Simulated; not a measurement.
# S with one S vacancy: a line through a two-coordinate scan

Computed with an electronic-structure code (DFT PBE+D3(BJ), scalar-relativistic, plane waves, PAW, unless a step's input says otherwise).

## Step 1: The system as given

Symmetry: P4mm, No. 99, tetragonal system. The conventional cell has a = 16.830 Å, b = 16.830 Å, c = 20.447 Å, α = 90.00°, β = 90.00°, γ = 90.00°. Around S (site symmetry m) lie 2 S at 2.07 Å.

As a file:

```cif
data_structure
_symmetry_space_group_name_H-M 'P 1'
_symmetry_Int_Tables_number 1
_cell_length_a 16.8298
_cell_length_b 16.8298
_cell_length_c 20.4475
_cell_angle_alpha 90.000
_cell_angle_beta 90.000
_cell_angle_gamma 90.000
_cell_volume 5791.61
loop_
_atom_site_label
_atom_site_type_symbol
_atom_site_fract_x
_atom_site_fract_y
_atom_site_fract_z
_atom_site_occupancy
S1 S 0.35863 0.50000 0.41615 1
S2 S 0.40003 0.40003 0.46385 1
S3 S 0.40003 0.59997 0.46385 1
S4 S 0.50000 0.35863 0.41615 1
S5 S 0.50000 0.64137 0.41615 1
S6 S 0.59997 0.40003 0.46385 1
S7 S 0.59997 0.59997 0.46385 1
S8 S 0.64137 0.50000 0.41615 1
```

It goes back to a database entry, which need not be the stable form.

This cell was relaxed beforehand with the same method: volume 723.95 Å³/atom, gap on the mesh 3.30 eV.

## Step 2: Plan of the line

Atoms count from 1 in the order of the input.

An atom moved over a plane that holds its own site and a neighbouring vacancy.

- path of S1 from its site (0) to the vacancy (1), 2.066 Å: 7 values from −0.25 to 1.25
- shift of S1 across the path, along a normal: 5 values from −0.70 to 0.70 Å

Nothing else is relaxed (all other atoms held at the sites of the perfect crystal). Points are written as (first, second).

## Step 3: The run at (−0.25, 0.00 Å)

input.yaml

```yaml
crystal:
  lattice:
    - [-16.8298319501, 16.8298319501, 0.0]
    - [-16.8298319501, -16.8298319501, 0.0]
    - [16.8298319501, 0.0, 20.4474802164]
  atoms:
    - { symbol: S, position: [0.7904701556, 0.2654789027, 0.4042276663] }
    - { symbol: S, position: [0.2787609467, 0.7787609467, 0.4161517776] }
    - { symbol: S, position: [0.2319241112, 0.8318891228, 0.4638482224] }
    - { symbol: S, position: [0.8318891228, 0.2319241112, 0.4638482224] }
    - { symbol: S, position: [0.3318891228, 0.7319241112, 0.4638482224] }
    - { symbol: S, position: [0.6373908308, 0.2787609467, 0.4161517776] }
    - { symbol: S, position: [0.1373908308, 0.7787609467, 0.4161517776] }
    - { symbol: S, position: [0.7787609467, 0.1373908308, 0.4161517776] }
    - { symbol: S, position: [0.2787609467, 0.6373908308, 0.4161517776] }
    - { symbol: S, position: [0.6319590997, 0.2319241112, 0.4638482224] }
    - { symbol: S, position: [0.1319590997, 0.7319241112, 0.4638482224] }
    - { symbol: S, position: [0.7319241112, 0.1319590997, 0.4638482224] }
    - { symbol: S, position: [0.2319241112, 0.6319590997, 0.4638482224] }
    - { symbol: S, position: [0.6373908308, 0.1373908308, 0.4161517776] }
    - { symbol: S, position: [0.1373908308, 0.6373908308, 0.4161517776] }
basis:
  ecutwfc: 420
kpoints:
  mp_grid: { grid: [1, 1, 1] }
hamiltonian:
  xc: pbe
  dispersion: d3bj
scf:
  occupations: { method: gaussian, width: 0.05 }
output:
  forces: true
  stress: true
  eigenvalues: true
  write_density: true
  write_potential: true
  elf: true
  volumetric_format: npy
```

Run with:

```sh
> dft run input.yaml --threads 4 --pin off --max-ram 8192MiB --backend cpu --events-out ev --progress --plain --runs-dir out
```

**Question.** How long does this run take on 4 threads of Arm Neoverse V1, shared host, and how much memory does it need?

About 30 s, with a peak of 5.2 GiB.
